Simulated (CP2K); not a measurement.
# CH6ClFOSi2 (SMILES C[SiH](F)O[SiH2]Cl) at PM3

What is the vertical ionisation energy of CH6ClFOSi2 at PM3? The job is set up through an ASE script.

The calculation is run with CP2K 2026.2.

5 further runs of the same task are left out: 2 that didn't finish, 3 set aside as unsound or not needed.

### 1 The molecule

CH6ClFOSi2: 12 atoms, total charge 0, spin state singlet. As SMILES, `C[SiH](F)O[SiH2]Cl`. The shape comes from a force field and isn't a relaxed structure. This is one conformer, not always the lowest.

Bond lengths: C1–Si2 1.871 Å, Si2–F3 1.619 Å, Si2–O4 1.655 Å, O4–Si5 1.663 Å, Si5–Cl6 2.022 Å, C1–H7 1.043 Å, C1–H8 1.088 Å, C1–H9 1.082 Å, Si2–H10 1.465 Å, Si5–H11 1.511 Å, Si5–H12 1.474 Å. Some angles: C1–Si2–F3 110.0°, C1–Si2–O4 113.4°, F3–Si2–O4 106.7°, Si2–O4–Si5 139.3°, O4–Si5–Cl6 105.8°, C1–Si2–H10 112.9°, F3–Si2–H10 107.9°, O4–Si2–H10 105.6°, Si2–C1–H7 109.7°, Si2–C1–H8 110.9°.

### 2 Energy and forces at PM3

Contents of cp2k_ase.py:

```python
import numpy as np
from ase import Atoms
from ase.calculators.cp2k import CP2K

atoms = Atoms(['C', 'Si', 'F', 'O', 'Si', 'Cl', 'H', 'H', 'H', 'H', 'H', 'H'],
              positions=[(-2.062300, 0.636000, 0.798000),
                         (-0.252200, 0.162100, 0.810100),
                         (-0.009800, -1.070500, 1.831300),
                         (0.308700, -0.326500, -0.667800),
                         (1.743900, -0.743300, -1.396500),
                         (2.520900, 0.983100, -2.107300),
                         (-2.214200, 1.426900, 0.134800),
                         (-2.684600, -0.214800, 0.528200),
                         (-2.354300, 0.929200, 1.798000),
                         (0.622700, 1.264000, 1.219500),
                         (1.519800, -1.651300, -2.583400),
                         (2.679400, -1.340200, -0.425600)])
atoms.set_cell([21.4, 19.1, 20.4])
atoms.center()
inp = """
&FORCE_EVAL
    METHOD Quickstep
    &DFT
        CHARGE 0
        MULTIPLICITY 1
        ! Quickstep
        &QS
            METHOD PM3
            EPS_DEFAULT 1.0E-10
            &SE
                &COULOMB
                    CUTOFF [angstrom] 50
                    RC_RANGE [angstrom] 0
                &END COULOMB
                &EXCHANGE
                    CUTOFF [angstrom] 50
                    RC_RANGE [angstrom] 0
                &END EXCHANGE
            &END SE
        &END QS
        &POISSON
            PERIODIC NONE
            POISSON_SOLVER ANALYTIC
        &END POISSON
        ! self-consistent field
        &SCF
            SCF_GUESS ATOMIC
            EPS_SCF 1.0E-06
            MAX_SCF 100
            &DIAGONALIZATION
                ALGORITHM STANDARD
            &END DIAGONALIZATION
            &MIXING
                METHOD DIRECT_P_MIXING
                ALPHA 0.4
            &END MIXING
        &END SCF
        &PRINT
            &MOMENTS
                PERIODIC F
                REFERENCE COM
                MAX_MOMENT 1
            &END MOMENTS
            &MO ON
                ENERGIES T
                OCCUPATION_NUMBERS T
                NDIGITS 6
                &EACH
                    QS_SCF 0
                &END EACH
                ADD_LAST NUMERIC
            &END MO
            &HIRSHFELD OFF
            &END HIRSHFELD
        &END PRINT
    &END DFT
    &SUBSYS
    &END SUBSYS
&END FORCE_EVAL
"""
cp2k = CP2K(command="cp2k.psmp -s", label="qs", inp=inp, basis_set=None, basis_set_file=None, potential_file=None, pseudo_potential=None, xc=None, cutoff=None, max_scf=None, charge=None, uks=False,
            force_eval_method=None, print_level="LOW", poisson_solver=None, stress_tensor=False)
atoms.calc = cp2k
e = atoms.get_potential_energy()
f = atoms.get_forces()
print(f"energy = {e:.6f} eV")
print("forces (eV/angstrom):")
for s, v in zip(atoms.get_chemical_symbols(), f):
    print(f"{s:2s} {v[0]:10.5f} {v[1]:10.5f} {v[2]:10.5f}")
```

Command:

```console
$ OMP_NUM_THREADS=1 python cp2k_ase.py
```

The program printed:

```text
energy = -1412.531049 eV
forces (eV/angstrom):
C     0.60306   -1.49402    0.89696
Si    0.67700   -0.71580    0.41591
F    -0.23539    0.31751   -0.38918
O    -0.20316   -0.51280   -0.84032
Si   -0.89596   -0.41131    0.46269
Cl    0.37035    0.69081   -0.28423
H    -0.46082    1.43238   -1.22083
H    -0.19600   -0.14904   -0.20184
H    -0.19749    0.25237    0.45569
H     0.19047    0.70140    0.45082
H    -0.03759    0.05857    0.14220
H     0.38553   -0.17007    0.11215
```

qs.out:

```text
CP2K| version string:                                       CP2K version 2026.2
 CP2K| Input file name                                                    qs.inp

[... 19 lines left out ...]
 *** WARNING in qs_kind_types.F:2264 :: Information provided in the input ***
[... 8 lines left out ...]
 *** WARNING in qs_kind_types.F:2264 :: Information provided in the input ***
[... 76 lines left out ...]
  *** SCF run converged in    16 steps ***
[... 22 lines left out ...]
 SE_DIPOLE| Dipole type                                             non-periodic
[... 2 lines left out ...]
 SE_DIPOLE| Derivative [a.u.]       0.00000000       0.00000000       0.00000000
[... 27 lines left out ...]
 -------------------------------------------------------------------------------
```

It took 1.3 s on 1 thread of Arm Neoverse N1, shared host; peak memory 0.14 GiB.

### 3 The doublet cation at the same level

Contents of cp2k_ase.py:

```python
import numpy as np
from ase import Atoms
from ase.calculators.cp2k import CP2K

atoms = Atoms(['C', 'Si', 'F', 'O', 'Si', 'Cl', 'H', 'H', 'H', 'H', 'H', 'H'],
              positions=[(-2.062300, 0.636000, 0.798000),
                         (-0.252200, 0.162100, 0.810100),
                         (-0.009800, -1.070500, 1.831300),
                         (0.308700, -0.326500, -0.667800),
                         (1.743900, -0.743300, -1.396500),
                         (2.520900, 0.983100, -2.107300),
                         (-2.214200, 1.426900, 0.134800),
                         (-2.684600, -0.214800, 0.528200),
                         (-2.354300, 0.929200, 1.798000),
                         (0.622700, 1.264000, 1.219500),
                         (1.519800, -1.651300, -2.583400),
                         (2.679400, -1.340200, -0.425600)])
atoms.set_cell([21.4, 19.1, 20.4])
atoms.center()
template = """
&FORCE_EVAL
  METHOD QUICKSTEP
  &DFT
    CHARGE 1
    MULTIPLICITY 2
    UKS T
    &QS
      METHOD PM3
      EPS_DEFAULT 1.0E-10
      &SE
        &COULOMB
          CUTOFF [angstrom] 50
          RC_RANGE [angstrom] 0
        &END COULOMB
        &EXCHANGE
          CUTOFF [angstrom] 50
          RC_RANGE [angstrom] 0
        &END EXCHANGE
      &END SE
    &END QS
    &POISSON
      PERIODIC NONE
      POISSON_SOLVER ANALYTIC
    &END POISSON
    &SCF
      SCF_GUESS ATOMIC
      EPS_SCF 1.0E-06
      MAX_SCF 100
      ADDED_MOS 8
      &DIAGONALIZATION
        ALGORITHM STANDARD
      &END DIAGONALIZATION
      &MIXING
        METHOD DIRECT_P_MIXING
        ALPHA 0.4
      &END MIXING
    &END SCF
    &PRINT
      &MOMENTS
        PERIODIC F
        REFERENCE COM
        MAX_MOMENT 1
      &END MOMENTS
      &MO ON
        ENERGIES T
        OCCUPATION_NUMBERS T
        NDIGITS 6
        &EACH
          QS_SCF 0
        &END EACH
        ADD_LAST NUMERIC
      &END MO
      &HIRSHFELD OFF
      &END HIRSHFELD
    &END PRINT
  &END DFT
  &SUBSYS
  &END SUBSYS
&END FORCE_EVAL
"""
cp2k = CP2K(command="cp2k.psmp -s", label="gas", inp=template, basis_set=None, basis_set_file=None, potential_file=None, pseudo_potential=None, xc=None, cutoff=None, max_scf=None, charge=None, uks=False,
            force_eval_method=None, print_level="LOW", poisson_solver=None, stress_tensor=False)
atoms.calc = cp2k
print("E / eV:", round(atoms.get_potential_energy(), 6))
forces = atoms.get_forces()
print(np.array2string(forces, precision=5, suppress_small=True))
print("largest force / (eV/A): %.4f" % np.linalg.norm(forces, axis=1).max())
```

Command:

```console
$ OMP_NUM_THREADS=1 python cp2k_ase.py
```

The program printed:

```text
E / eV: -1403.501279
[[ 1.04215 -1.19095  0.89758]
 [-1.25484 -2.17722  1.1334 ]
 [-0.11872  0.92921 -0.99555]
 [ 0.75139  0.46913  0.29708]
 [ 0.12086 -0.35977 -0.62175]
 [-0.08385  0.28464 -0.079  ]
 [-0.52844  1.48668 -1.2203 ]
 [-0.1535  -0.26935 -0.18617]
 [-0.25395  0.26743  0.51162]
 [ 0.52463  0.77619 -0.1    ]
 [-0.07863 -0.02014  0.22873]
 [ 0.0329  -0.19584  0.13437]]
largest force / (eV/A): 2.7567
```

gas.out:

```text
CP2K| version string:                                       CP2K version 2026.2
 CP2K| Input file name                                                   gas.inp

[... 19 lines left out ...]
 *** WARNING in qs_kind_types.F:2264 :: Information provided in the input ***
[... 8 lines left out ...]
 *** WARNING in qs_kind_types.F:2264 :: Information provided in the input ***
[... 115 lines left out ...]
  *** SCF run converged in    46 steps ***
[... 35 lines left out ...]
 SE_DIPOLE| Dipole type                                             non-periodic
[... 2 lines left out ...]
 SE_DIPOLE| Derivative [a.u.]       0.00000000       0.00000000       0.00000000
[... 27 lines left out ...]
 -------------------------------------------------------------------------------
```

It took 1.5 s on 1 thread of Arm Neoverse N1, shared host; peak memory 0.14 GiB.

### 4 What came out

At PM3:

| quantity | value |
| --- | --- |
| singlet CH6ClFOSi2: total energy | -51.90956 Eh |
| singlet CH6ClFOSi2: dipole moment | 1.90 D |
| singlet CH6ClFOSi2: HOMO energy | -9.48 eV |
| singlet CH6ClFOSi2: heat of formation | -235.3 kcal/mol |
| doublet cation: total energy | -51.57773 Eh |
| doublet cation: HOMO energy (highest over α and β) | -13.80 eV |
| doublet cation: LUMO energy (lowest over α and β) | -8.43 eV |
| doublet cation: heat of formation | -27.1 kcal/mol |
| vertical ionisation energy (to the doublet cation) | 9.030 eV |

In words: Removing an electron at fixed nuclei costs 9.03 eV (871 kJ/mol).
